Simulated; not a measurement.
# Ho2C: from a guess to a relaxed structure, part 3 of 3

Aim: relax a trial structure of Ho2C and see where it ends.

DFT PBE, scalar-relativistic, plane waves, PAW; 4f electrons in the core of a trivalent norm-conserving potential. Earlier steps stand in the parts before.

## Step 5: Relaxation on the finer mesh

The end of the coarse run is made exact in the group found at a tolerance of 0.06 Å and reduced to its primitive cell.

Input file input.yaml:

```yaml
crystal:
  lattice:
    - [5.2725862249, 0.0, 0.0]
    - [-2.6362931124, 4.5661936144, 0.0]
    - [0.0, 0.0, 6.0953291396]
  atoms:
    - { symbol: Ho, position: [0.3333333333, 0.6666666667, 0.0] }
    - { symbol: Ho, position: [0.6666666667, 0.3333333333, 0.0] }
    - { symbol: Ho, position: [0.3333333333, 0.6666666667, 0.5] }
    - { symbol: Ho, position: [0.6666666667, 0.3333333333, 0.5] }
    - { symbol: C, position: [0.0, 0.0, 0.10816713] }
    - { symbol: C, position: [0.0, 0.0, 0.89183287] }
basis:
  ecutwfc: 690
kpoints:
  mp_grid: { grid: [12, 12, 6] }
hamiltonian:
  xc: pbe
  pseudopotentials:
    kind: paw
    paw: { Ho: "pseudopotentials/pbe/nc/lanthanide_3plus/Ho.nc.paw" }
scf:
  occupations: { method: gaussian, width: 0.1 }
output:
  forces: true
  stress: true
  eigenvalues: true
  write_density: true
  write_potential: true
  elf: true
  volumetric_format: npy
relax:
  adjacent_minimum: "off"
  f_tol: 0.01
  max_steps: 80
  cell: { stress_tol: 0.05 }
```

The run is started by

```bash
dft run input.yaml --threads 1 --pin off --max-ram 2560MiB --backend cpu --events-out ev --progress --plain --runs-dir out
```

What it wrote:

```text
Warning: RAYON_NUM_THREADS=1 ignored (pool sized by the plan → 1); use --threads N
Ho: read from a norm-conserving record beside PAW files; such a site has no one-centre terms, and under a hybrid no exact exchange with its core (scaled_semilocal), whatever hamiltonian.pseudopotentials.frozen_core_exchange says
Engine: dft, aarch64-unknown-linux-gnu
Pseudopotentials: kind: paw
Pseudopotential: Ho, nc, valence charge 11, recommended cutoff 680.284656 eV (normal), <dir>
Pseudopotential: C, paw, valence charge 4, recommended cutoff 420 eV (normal), C.paw
Functional definition: PBE
  parameter kappa = 0.804
  parameter beta = 0.06672455060314922
  exchange = pbe_x(kappa = kappa, mu = beta*pi^2/3)
  correlation = pbe_c(beta = beta)
Crystal: 6 atoms, lattice volume = 146.749 Å³
Basis set: ecut = 690 eV, 6051 PW (Γ), exchange–correlation on 96×96×108 points (8 copies of the dense FFT grid, shifted against one another)
Bands: 32, of which v1, the nominal top of the filled ones, is band 26 counted from 1 (25 counted from 0)
Symmetry: 24 space group operations
Space group: P6/mmm (ITA 191), of the structure as read, at distance tolerance 5.3e-5 Å
k-points: 76 of 864
Non-local potential: Ho, projectors of the file, l = 0: 2, l = 1: 2, l = 2: 2, l = 3: 1
Non-local potential: C, projectors of the file, l = 0: 2, l = 1: 2, l = 2: 1
PAW form: soft (Blöchl's): semilocal exchange-correlation on the pseudo side does not see the compensation charge
PAW one-centre angular grid: C, 110 points (default); XC on 64 Gauss nodes
Initial density: superposition of atomic densities (chi_scale 0.1, normalization cell, long waves kept (reshape's long-wave potential 0.07 eV rms))
Initial wavefunctions: pseudopotential atomic-orbital guess
Functional: x = pbe(κ = 0.804, μ = 0.2195149727645171), c = pbe(β = 0.06672455060314922)
SCF iter   1: F=—  HF=-5300.980791 eV  |F-HF|=—  |Δ(HF+E_count)|=         —  Δρ=4.75e-2  dr2=8.26e0  ethr=3.10e-3  ⟨swp⟩=7.2  Hψ=11177  notcnv=0
preconditioner: auto → Kerker (q_TF=auto, 2.295 Å⁻¹)  [metal: Δε(μ)=0.008 eV  Ē_g=4.028 eV  σ=0.100 eV  W_gap=0.04  n_scr=22 (ndim 8)  ℏωp=13.7 eV  f_vac=0.000  D(μ)=5.95/eV (n_scr^D=52)]
SCF iter   2: F=—  HF=-5299.834104 eV  |F-HF|=—  |Δ(HF+E_count)|=    1.15e0  Δρ=2.52e-2  dr2=1.57e0  ethr=3.10e-3  ⟨swp⟩=3.2  Hψ=4361  notcnv=0  defer=43
SCF iter   3: F=—  HF=-5299.515861 eV  |F-HF|=—  |Δ(HF+E_count)|=   3.18e-1  Δρ=8.36e-3  dr2=2.68e-1  ethr=3.02e-3  ⟨swp⟩=2.0  Hψ=2877  notcnv=0  defer=43
SCF iter   4: F=—  HF=-5299.465825 eV  |F-HF|=—  |Δ(HF+E_count)|=   5.00e-2  Δρ=3.37e-3  dr2=2.73e-2  ethr=5.16e-4  ⟨swp⟩=2.9  Hψ=4293  notcnv=0  defer=33
SCF iter   5: F=—  HF=-5299.464179 eV  |F-HF|=—  |Δ(HF+E_count)|=   1.65e-3  Δρ=1.07e-3  dr2=6.06e-3  ethr=5.25e-5  ⟨swp⟩=2.2  Hψ=3512  notcnv=0  defer=32
SCF iter   6: F=—  HF=-5299.464545 eV  |F-HF|=—  |Δ(HF+E_count)|=   3.66e-4  Δρ=4.36e-4  dr2=7.15e-4  ethr=1.17e-5  ⟨swp⟩=2.0  Hψ=3200  notcnv=0  defer=32
SCF iter   7: F=—  HF=-5299.464847 eV  |F-HF|=—  |Δ(HF+E_count)|=   3.03e-4  Δρ=1.27e-4  dr2=5.71e-5  ethr=1.38e-6  ⟨swp⟩=2.1  Hψ=3688  notcnv=0  defer=32
SCF iter   8: F=—  HF=-5299.464844 eV  |F-HF|=—  |Δ(HF+E_count)|=   3.43e-6  Δρ=3.81e-5  dr2=5.06e-6  ethr=1.10e-7  ⟨swp⟩=2.2  Hψ=3750  notcnv=0  defer=32
SCF iter   9: F=-5299.464844 eV  HF=-5299.464844 eV  |F-HF|=1.84e-8  |Δ(HF+E_count)|=   9.73e-8  Δρ=5.16e-6  dr2=3.65e-8  ethr=1.92e-10  ⟨swp⟩=19.8  Hψ=28123  notcnv=0
SCF 1 converged in 9 iterations: F = -5299.464844 eV  dr2 = 3.65e-8
relax step   1: F+E_penalty+E_count = -5299.46484388 eV  Δ(F+E_penalty+E_count) = +0.000e0 eV  max|allowed force component| = 3.562e-3 eV/Å  Δτ_max = 0.0000 Å  P = +0.164 GPa  Ω = 146.749 Å³  (9 SCF iters, dr2 threshold 1.00e-7 eV, accepted)
Crystal: 6 atoms, lattice volume = 147.721 Å³
Basis set: ecut = 690 eV, 6099 PW (Γ), exchange–correlation on 96×96×108 points (8 copies of the dense FFT grid, shifted against one another)
Initial density: handed on by an earlier stage of this run
Initial wavefunctions: those handed on with the density
iter 1 solved again at ethr=3.98e-6 eV; its pass at ethr=3.10e-3 eV (dr2=2.07e-3 eV) is discarded
SCF iter   1: F=—  HF=-5299.466221 eV  |F-HF|=—  |Δ(HF+E_count)|=         —  Δρ=6.53e-4  dr2=2.16e-3  ethr=3.98e-6  ⟨swp⟩=3.2  Hψ=15446  notcnv=0
preconditioner: auto → Kerker (q_TF=auto, 2.293 Å⁻¹)  [metal: Δε(μ)=0.013 eV  Ē_g=3.225 eV  σ=0.100 eV  W_gap=0.07  n_scr=22 (ndim 8)  ℏωp=13.0 eV  f_vac=0.004  D(μ)=6.15/eV (n_scr^D=58)]
SCF iter   2: F=—  HF=-5299.465961 eV  |F-HF|=—  |Δ(HF+E_count)|=   2.61e-4  Δρ=2.60e-4  dr2=1.84e-4  ethr=3.98e-6  ⟨swp⟩=1.7  Hψ=2561  notcnv=0
SCF iter   3: F=—  HF=-5299.465920 eV  |F-HF|=—  |Δ(HF+E_count)|=   4.07e-5  Δρ=1.01e-4  dr2=2.29e-5  ethr=3.53e-7  ⟨swp⟩=2.1  Hψ=3668  notcnv=0
SCF iter   4: F=—  HF=-5299.465918 eV  |F-HF|=—  |Δ(HF+E_count)|=   1.49e-6  Δρ=3.39e-5  dr2=4.07e-6  ethr=4.40e-8  ⟨swp⟩=2.2  Hψ=3754  notcnv=0
SCF iter   5: F=—  HF=-5299.465919 eV  |F-HF|=—  |Δ(HF+E_count)|=   2.08e-7  Δρ=1.35e-5  dr2=7.41e-7  ethr=7.83e-9  ⟨swp⟩=2.0  Hψ=3149  notcnv=0
SCF iter   6: F=—  HF=-5299.465919 eV  |F-HF|=—  |Δ(HF+E_count)|=   2.76e-7  Δρ=6.02e-6  dr2=2.64e-7  ethr=3.85e-10  ⟨swp⟩=15.9  Hψ=24063  notcnv=0
SCF iter   7: F=-5299.465919 eV  HF=-5299.465919 eV  |F-HF|=2.30e-9  |Δ(HF+E_count)|=   1.87e-8  Δρ=2.50e-6  dr2=1.68e-8  ethr=3.85e-10  ⟨swp⟩=11.9  Hψ=18441  notcnv=0
SCF 2 converged in 7 iterations: F = -5299.465919 eV  dr2 = 1.68e-8
relax step   2: F+E_penalty+E_count = -5299.46591893 eV  Δ(F+E_penalty+E_count) = -1.075e-3 eV  max|allowed force component| = 5.157e-2 eV/Å  Δτ_max = 0.0005 Å  P = +0.034 GPa  Ω = 147.721 Å³  energy of the carried Pulay correction = -4.042e-5 eV  (7 SCF iters, dr2 threshold 2.00e-7 eV, accepted)
Crystal: 6 atoms, lattice volume = 148.169 Å³
Basis set: ecut = 690 eV, 6147 PW (Γ), exchange–correlation on 96×96×108 points (8 copies of the dense FFT grid, shifted against one another)
iter 1 solved again at ethr=8.40e-7 eV; its pass at ethr=3.10e-3 eV (dr2=4.37e-4 eV) is discarded
SCF iter   1: F=—  HF=-5299.466079 eV  |F-HF|=—  |Δ(HF+E_count)|=         —  Δρ=3.18e-4  dr2=4.23e-4  ethr=8.40e-7  ⟨swp⟩=2.2  Hψ=14082  notcnv=0
preconditioner: auto → Kerker (q_TF=auto, 2.291 Å⁻¹)  [metal: Δε(μ)=0.011 eV  Ē_g=3.216 eV  σ=0.100 eV  W_gap=0.06  n_scr=22 (ndim 8)  ℏωp=12.9 eV  f_vac=0.004  D(μ)=6.21/eV (n_scr^D=58)]
SCF iter   2: F=—  HF=-5299.466025 eV  |F-HF|=—  |Δ(HF+E_count)|=   5.43e-5  Δρ=9.31e-5  dr2=3.07e-5  ethr=8.13e-7  ⟨swp⟩=2.0  Hψ=2846  notcnv=0
SCF iter   3: F=—  HF=-5299.466000 eV  |F-HF|=—  |Δ(HF+E_count)|=   2.48e-5  Δρ=5.57e-5  dr2=8.26e-6  ethr=5.91e-8  ⟨swp⟩=2.1  Hψ=2917  notcnv=0
SCF iter   4: F=—  HF=-5299.465998 eV  |F-HF|=—  |Δ(HF+E_count)|=   1.71e-6  Δρ=1.68e-5  dr2=9.08e-7  ethr=1.59e-8  ⟨swp⟩=2.0  Hψ=3201  notcnv=0
SCF iter   5: F=—  HF=-5299.465998 eV  |F-HF|=—  |Δ(HF+E_count)|=   1.82e-7  Δρ=1.26e-5  dr2=5.99e-7  ethr=3.20e-10  ⟨swp⟩=16.4  Hψ=24965  notcnv=0
SCF iter   6: F=-5299.465998 eV  HF=-5299.465998 eV  |F-HF|=4.35e-8  |Δ(HF+E_count)|=   5.17e-8  Δρ=3.89e-6  dr2=6.85e-8  ethr=3.20e-10  ⟨swp⟩=10.4  Hψ=19763  notcnv=0
SCF 3 converged in 6 iterations: F = -5299.465998 eV  dr2 = 6.85e-8
relax step   3: F+E_penalty+E_count = -5299.46599816 eV  Δ(F+E_penalty+E_count) = -7.923e-5 eV  max|allowed force component| = 3.172e-2 eV/Å  Δτ_max = 0.0011 Å  P = -0.025 GPa  Ω = 148.169 Å³  energy of the carried Pulay correction = -6.101e-5 eV  (6 SCF iters, dr2 threshold 1.66e-7 eV, accepted)
Crystal: 6 atoms, lattice volume = 148.142 Å³
iter 1 solved again at ethr=2.53e-8 eV; its pass at ethr=3.10e-3 eV (dr2=1.32e-5 eV) is discarded
SCF iter   1: F=—  HF=-5299.466018 eV  |F-HF|=—  |Δ(HF+E_count)|=         —  Δρ=1.02e-4  dr2=1.68e-5  ethr=2.53e-8  ⟨swp⟩=3.0  Hψ=15046  notcnv=0
preconditioner: auto → Kerker (q_TF=auto, 2.291 Å⁻¹)  [metal: Δε(μ)=0.013 eV  Ē_g=3.214 eV  σ=0.100 eV  W_gap=0.08  n_scr=22 (ndim 8)  ℏωp=12.9 eV  f_vac=0.004  D(μ)=6.20/eV (n_scr^D=58)]
SCF iter   2: F=—  HF=-5299.466012 eV  |F-HF|=—  |Δ(HF+E_count)|=   5.59e-6  Δρ=4.44e-5  dr2=2.87e-6  ethr=2.53e-8  ⟨swp⟩=2.0  Hψ=2908  notcnv=0
SCF iter   3: F=—  HF=-5299.466011 eV  |F-HF|=—  |Δ(HF+E_count)|=   8.93e-7  Δρ=1.30e-5  dr2=3.52e-7  ethr=5.52e-9  ⟨swp⟩=2.0  Hψ=3273  notcnv=0
SCF iter   4: F=-5299.466011 eV  HF=-5299.466011 eV  |F-HF|=1.60e-8  |Δ(HF+E_count)|=   8.96e-8  Δρ=3.76e-6  dr2=4.06e-8  ethr=1.21e-10  ⟨swp⟩=12.5  Hψ=20640  notcnv=0
SCF 4 converged in 4 iterations: F = -5299.466011 eV  dr2 = 4.06e-8
relax step   4: F+E_penalty+E_count = -5299.46601105 eV  Δ(F+E_penalty+E_count) = -1.289e-5 eV  max|allowed force component| = 1.028e-2 eV/Å  Δτ_max = 0.0003 Å  P = +0.008 GPa  Ω = 148.142 Å³  energy of the carried Pulay correction = -5.952e-5 eV  (4 SCF iters, dr2 threshold 6.29e-8 eV, accepted)
Crystal: 6 atoms, lattice volume = 148.145 Å³
iter 1 solved again at ethr=2.10e-9 eV; its pass at ethr=3.10e-3 eV (dr2=1.09e-6 eV) is discarded
SCF iter   1: F=—  HF=-5299.466014 eV  |F-HF|=—  |Δ(HF+E_count)|=         —  Δρ=2.71e-5  dr2=1.35e-6  ethr=2.10e-9  ⟨swp⟩=3.0  Hψ=14752  notcnv=0
preconditioner: auto → Kerker (q_TF=auto, 2.291 Å⁻¹)  [metal: Δε(μ)=0.014 eV  Ē_g=3.213 eV  σ=0.100 eV  W_gap=0.08  n_scr=22 (ndim 8)  ℏωp=12.9 eV  f_vac=0.004  D(μ)=6.19/eV (n_scr^D=58)]
SCF iter   2: F=—  HF=-5299.466012 eV  |F-HF|=—  |Δ(HF+E_count)|=   2.09e-6  Δρ=1.11e-5  dr2=1.39e-7  ethr=2.10e-9  ⟨swp⟩=2.0  Hψ=3006  notcnv=0
SCF iter   3: F=—  HF=-5299.466012 eV  |F-HF|=—  |Δ(HF+E_count)|=   4.40e-8  Δρ=3.36e-6  dr2=1.31e-8  ethr=2.67e-10  ⟨swp⟩=2.0  Hψ=3360  notcnv=0
SCF iter   4: F=-5299.466012 eV  HF=-5299.466012 eV  |F-HF|=1.06e-10  |Δ(HF+E_count)|=   3.47e-9  Δρ=5.01e-7  dr2=4.24e-10  ethr=1.27e-11  ⟨swp⟩=10.8  Hψ=18176  notcnv=0
SCF 5 converged in 4 iterations: F = -5299.466012 eV  dr2 = 4.24e-10
relax step   5: F+E_penalty+E_count = -5299.46601222 eV  Δ(F+E_penalty+E_count) = -1.174e-6 eV  max|allowed force component| = 1.543e-4 eV/Å  Δτ_max = 0.0001 Å  P = +0.000 GPa  Ω = 148.145 Å³  energy of the carried Pulay correction = -5.971e-5 eV  (4 SCF iters, dr2 threshold 6.61e-9 eV, accepted)
Initial wavefunctions: pseudopotential atomic-orbital guess (no wavefunctions were taken with the density)
iter 1 solved again at ethr=1.84e-6 eV; its pass at ethr=3.10e-3 eV (dr2=9.55e-4 eV) is discarded
SCF iter   1: F=—  HF=-5299.466100 eV  |F-HF|=—  |Δ(HF+E_count)|=         —  Δρ=6.15e-6  dr2=1.25e-8  ethr=1.84e-6  ⟨swp⟩=4.3  Hψ=19427  notcnv=0
eigensolver tolerance schedule: the retry pair's looser diagonalisation over-reported the residual by 76400.48 of it (diagonalisation noise at an unbounded share of the residual, at the tolerance the schedule requests for it); recorded, not acted on — ethr = c·dr2/N_el stays at c = 1.0e-1
preconditioner: auto → Kerker (q_TF=auto, 2.291 Å⁻¹)  [metal: Δε(μ)=0.014 eV  Ē_g=3.213 eV  σ=0.100 eV  W_gap=0.08  n_scr=22 (ndim 8)  ℏωp=12.9 eV  f_vac=0.004  D(μ)=6.20/eV (n_scr^D=58)]
SCF iter   2: F=—  HF=-5299.466081 eV  |F-HF|=—  |Δ(HF+E_count)|=   1.87e-5  Δρ=3.85e-6  dr2=7.06e-9  ethr=2.40e-11  ⟨swp⟩=5.8  Hψ=9766  notcnv=0
SCF iter   3: F=—  HF=-5299.466081 eV  |F-HF|=—  |Δ(HF+E_count)|=   3.77e-9  Δρ=2.40e-6  dr2=1.62e-9  ethr=1.36e-11  ⟨swp⟩=1.1  Hψ=2443  notcnv=0
SCF iter   4: F=—  HF=-5299.466081 eV  |F-HF|=—  |Δ(HF+E_count)|=   2.77e-9  Δρ=2.49e-7  dr2=1.72e-10  ethr=3.11e-12  ⟨swp⟩=2.3  Hψ=3858  notcnv=0
SCF iter   5: F=-5299.466081 eV  HF=-5299.466081 eV  |F-HF|=1.82e-12  |Δ(HF+E_count)|=  1.09e-11  Δρ=1.13e-7  dr2=1.77e-11  ethr=1.00e-12  ⟨swp⟩=11.1  Hψ=15678  notcnv=0
SCF 6 converged in 5 iterations: F = -5299.466081 eV  dr2 = 1.77e-11
relax step   6: F+E_penalty+E_count = -5299.46608096 eV  Δ(F+E_penalty+E_count) = -6.874e-5 eV  max|allowed force component| = 1.512e-4 eV/Å  Δτ_max = 0.0000 Å  P = +0.002 GPa  Ω = 148.145 Å³  stress off target by 2.17e-3 GPa  SCF on the basis re-selected at this cell (its energy is not comparable with the rows above)  (5 SCF iters)
basis re-selected at this cell: Δ(F+E_penalty+E_count) = -6.874e-5 eV, ΔP = +0.002 GPa vs the last step (what re-selecting the basis moved, of the pressure what is left beyond the Pulay correction that the steps carried, after the strain that the cell walked since its last selection, with what the two solves' SCF thresholds leave and, on support functions, any second-order correction that the steps lacked; it is no measure of the basis error at this ecutwfc). This SCF's stress stands 2.17e-3 GPa from its target on what of the cell is left free (relax.cell.stress_tol is 5.00e-2 GPa) and its largest allowed force component is 1.51e-4 eV/Å (relax.f_tol is 1.00e-2 eV/Å): within both
SCF converged after 5 iterations
Free energy (F): -5299.466081 eV
Harris-Foulkes:  -5299.466081 eV  (|F-HF|=1.82e-12)
Internal energy: -5299.435102 eV  (E = F + TS)
E sigma→0 (E₀):  -5299.450591 eV
Entropy (-TS):   -0.030979 eV (-5.163 meV/atom)
Fermi energy:    9.216249 eV
--- Per-component energies (eV) ---
  E_band       = -572.707255
  E_kinetic    = 1353.151440
  E_local      = -2793.273587  (includes V_loc(G=0)·N_el)
  E_nonlocal   = 113.068645
  E_hartree    = 847.854761
  E_xc         = -1299.009766
  E_vxc        = -930.137626  (∫ρ·V_xc dr)
  E_paw        = -196.821205  (= ΣΔE_a)
  E_vpaw       = -11.225615  (= ΣTr[D̂ρ^β])
  E_aug_tail   = 0.000001  (compensation charges beyond the density's cutoff)
  E_ewald      = -3324.405390
  E_smearing   = -0.030979  (= −TS)
  E_closure    = 0.000000  (closes the sum)
  Σ components = -5299.466081   (vs F -5299.466081, Δ=0.00e0)
--- Forces (eV/Å), atoms counted from 1 ---
  atom   1  Ho     0.00000000     0.00000000     0.00000000
  atom   2  Ho    -0.00000000    -0.00000000     0.00000000
  atom   3  Ho     0.00000000     0.00000000     0.00000000
  atom   4  Ho    -0.00000000    -0.00000000     0.00000000
  atom   5  C      0.00000000     0.00000000    -0.00015125
  atom   6  C      0.00000000     0.00000000     0.00015125
  max |Σ_I F_I| component: 9.25e-18 eV/Å
--- Stress (GPa, compression-positive) ---
        0.002170       0.000000       0.000000
        0.000000       0.002170       0.000000
        0.000000       0.000000       0.001120
  P = ⅓ Tr σ = 0.0018 GPa (0.018 kbar)
--- Band table (eV; the first three rows and the last of 76) ---
  k-point 0: bands = ["-40.3833", "-40.2425", "-40.2387", "-40.1001", "-15.6981", "-15.6484", "-15.6484", "-15.4620", "-15.4620", "-15.4413", "-14.8768", "-14.8768", "-14.7161", "-14.7161", "-14.4911", "-14.3264", "-5.1412", "3.9617", "4.5271", "5.0616", "5.0616", "8.0519", "8.1107", "8.1107", "8.3306", "9.0479", "9.3025", "9.9926", "9.9926", "10.1803", "10.1803", "10.6349"]
  k-point 1: bands = ["-40.3793", "-40.2429", "-40.2388", "-40.1040", "-15.6397", "-15.6397", "-15.6247", "-15.4712", "-15.4712", "-15.3729", "-14.8708", "-14.8708", "-14.7223", "-14.7223", "-14.5796", "-14.4072", "-5.1397", "3.7793", "4.8728", "5.0663", "5.0663", "8.1105", "8.2611", "8.2611", "8.2803", "9.3371", "9.4009", "9.8174", "9.8174", "10.1173", "10.1173", "10.9558"]
  k-point 2: bands = ["-40.3704", "-40.2521", "-40.2305", "-40.1125", "-15.6185", "-15.6185", "-15.4933", "-15.4933", "-15.4205", "-15.1831", "-14.8571", "-14.8571", "-14.8139", "-14.7366", "-14.7366", "-14.6216", "-5.1368", "3.5842", "5.0756", "5.0756", "5.4879", "7.6275", "8.6869", "8.6869", "8.7769", "9.5223", "9.6114", "9.6114", "9.8441", "9.8441", "10.4250", "11.1362"]
  k-point 75: bands = ["-40.2961", "-40.2961", "-40.1877", "-40.1877", "-15.7109", "-15.6028", "-15.2358", "-15.2358", "-15.1387", "-15.1387", "-15.0570", "-15.0570", "-14.9704", "-14.9704", "-14.7368", "-14.6379", "-5.0467", "3.6862", "5.0024", "5.0024", "6.5396", "7.8038", "7.8038", "8.8314", "8.9602", "8.9602", "9.0126", "9.7231", "10.2065", "10.2065", "10.2868", "10.3553"]
--- Relaxed structure (5 steps of the walk, 5 accepted, 1 SCFs on fresh bases) ---
  F+E_penalty+E_count = -5299.46608096 eV   max|allowed force component| = 1.512e-4 eV/Å   (the final SCF, on the basis selected at the relaxed cell)
  cell:  # Å, volume = 148.1448 Å³
    - [5.297573308461302, -2.9004296804866367e-11, 3.6097217261616883e-34]
    - [-2.6487866542055323, 4.587833063552366, 1.3364392011973459e-37]
    - [4.7293870401019406e-34, 2.7819923765305535e-34, 6.095393909409426]
  atoms:
    - { symbol: Ho, position: [0.33333333333333326, 0.6666666666666665, -4.73952242843187e-35] }
    - { symbol: Ho, position: [0.6666666666666665, 0.33333333333333326, -4.2129088252727737e-35] }
    - { symbol: Ho, position: [0.33333333333333326, 0.6666666666666665, 0.49999999999999983] }
    - { symbol: Ho, position: [0.6666666666666665, 0.33333333333333326, 0.49999999999999983] }
    - { symbol: C, position: [-1.2779211738318664e-34, 1.5699595424006296e-34, 0.10804409893661891] }
    - { symbol: C, position: [9.17635508714107e-35, -2.8587323010966235e-34, 0.8919559010633806] }
```

Run time: 3.7 min. Hardware: 1 thread of Arm Neoverse V2, shared host; peak memory 0.8 GiB.

Relaxation path:

```csv
step,energy from step 1 (eV/cell),largest force component (eV/Å),pressure (GPa),volume (Å³)
1,0.0000,0.0036,0.16,146.75
2,-0.0011,0.0516,0.03,147.72
3,-0.0012,0.0317,-0.03,148.17
4,-0.0012,0.0103,0.01,148.14
5,-0.0012,0.0002,0.00,148.14
6,-0.0012,0.0002,0.00,148.14
```

Step 1 is the start. Step 6 repeats the geometry before it on a plane-wave basis chosen anew for that cell, so its energy need not be comparable with the rows above.

|  | before | after | change |
| --- | --- | --- | --- |
| a (Å) | 5.273 | 5.298 | +0.5 % |
| b (Å) | 5.273 | 5.298 | +0.5 % |
| c (Å) | 6.095 | 6.095 | 0.0 % |
| volume (Å³/atom) | 24.46 | 24.69 | +1.0 % |
| shortest distance (Å) | 1.319 | 1.317 | -0.1 % |
| space group (0.01 Å) | P6/mmm | P6/mmm | same |

Forces and stress were held to the start's 24 operations: a distortion of lower symmetry was not tested.

Density in a lattice plane of the grid's cell (edges 5.30 and 6.10 Å, at 0.000 of the third edge), which holds C.

Ten even steps from '0' (0.01 e/Å³) to '9' (2.47 e/Å³):
```
97420000000000000247
66420000000000000246
76310000000000000136
54210000000000000124
21100000000000000011
00000000000000000000
00000000000000000000
00000000000000000000
00000000000000000000
00000000000000000000
00000000000000000000
00000000000000000000
00000000000000000000
00000000000000000000
21100000000000000011
54210000000000000124
76310000000000000136
66420000000000000246
97420000000000000247
97410000000000000147
```
Columns run along the first of these edges and rows up along the second, over one cell in 20 and 20 even steps from the bottom left corner. Atoms in the plane (fractional): C at (1.00, 0.11), C at (0.00, 0.89).

ELF in the same plane.

Ten even steps from ' ' (0.02) to '@' (0.94):
```
****##**++--....          ....--++**##**
  ::**##**--::..::::::::::..::--**##**::
==**%%%%**--::--==++++++==--::--**%%%%**
@@@@@@%%++--::==**##%%##**==::--++%%@@@@
@@@@@@##==::::==**%%%%%%**==::::==##@@@@
%%%%**==::..::==**######**==::..::==**%%
==--::..  ..::==++++**++++==::..  ..::--
          ..::--------------::..        
          ....::::::::::::::....        
          ....::..........::....        
          ....::::::::::::::....        
          ..::--------------::..        
==--::..  ..::==++++**++++==::..  ..::--
%%%%**==::..::==**######**==::..::==**%%
@@@@@@##==::::==**%%%%%%**==::::==##@@@@
@@@@@@%%++--::==**##%%##**==::--++%%@@@@
==**%%%%**--::--==++++++==--::--**%%%%**
  ::**##**--::..::::::::::..::--**##**::
****##**++--....          ....--++**##**
@@@@%%**==::..              ..::==**%%@@
```
Columns run along the first of these edges and rows up along the second, over one cell in 20 and 20 even steps from the bottom left corner. Atoms in the plane (fractional): C at (1.00, 0.11), C at (0.00, 0.89).

Both are smooth fields of the valence electrons: close to the nuclei they are not physical.

Maxima of ELF outside the ion cores: 0.94 beside C, off the lines to its neighbours, 0.9 Å from C; 0.89 on the C–C line, 0.7 Å from C; 0.81 between the atoms, 2.1 Å from Ho.

## Step 6: Results

This closing draws on all 3 parts. Changes of volume or cell count from the first structure of part 1.

| quantity | value |
| --- | --- |
| symmetry at the end (tolerance 0.05 Å) | space group P6/mmm (No. 191) |
| conventional cell | a = 5.298 Å, b = 5.298 Å, c = 6.095 Å, α = 90.00°, β = 90.00°, γ = 120.00° |
| volume | 24.69 Å³/atom |
| energy over the elements | +1.33 eV/atom |
| gap on the mesh | none (metal) |

**Reading.** The space group P6/mmm (No. 191) is kept, and the volume per atom grows by 1.9 % from the first guess. With a positive formation energy it can't be a ground state. No finished test with a distortion of lower symmetry is shown, so the end may be a saddle point. The runs treat Ho without spin-orbit coupling. The lanthanide's 4f electrons sit in the core of its potential, so it is trivalent by construction and shows no f bands or moments.

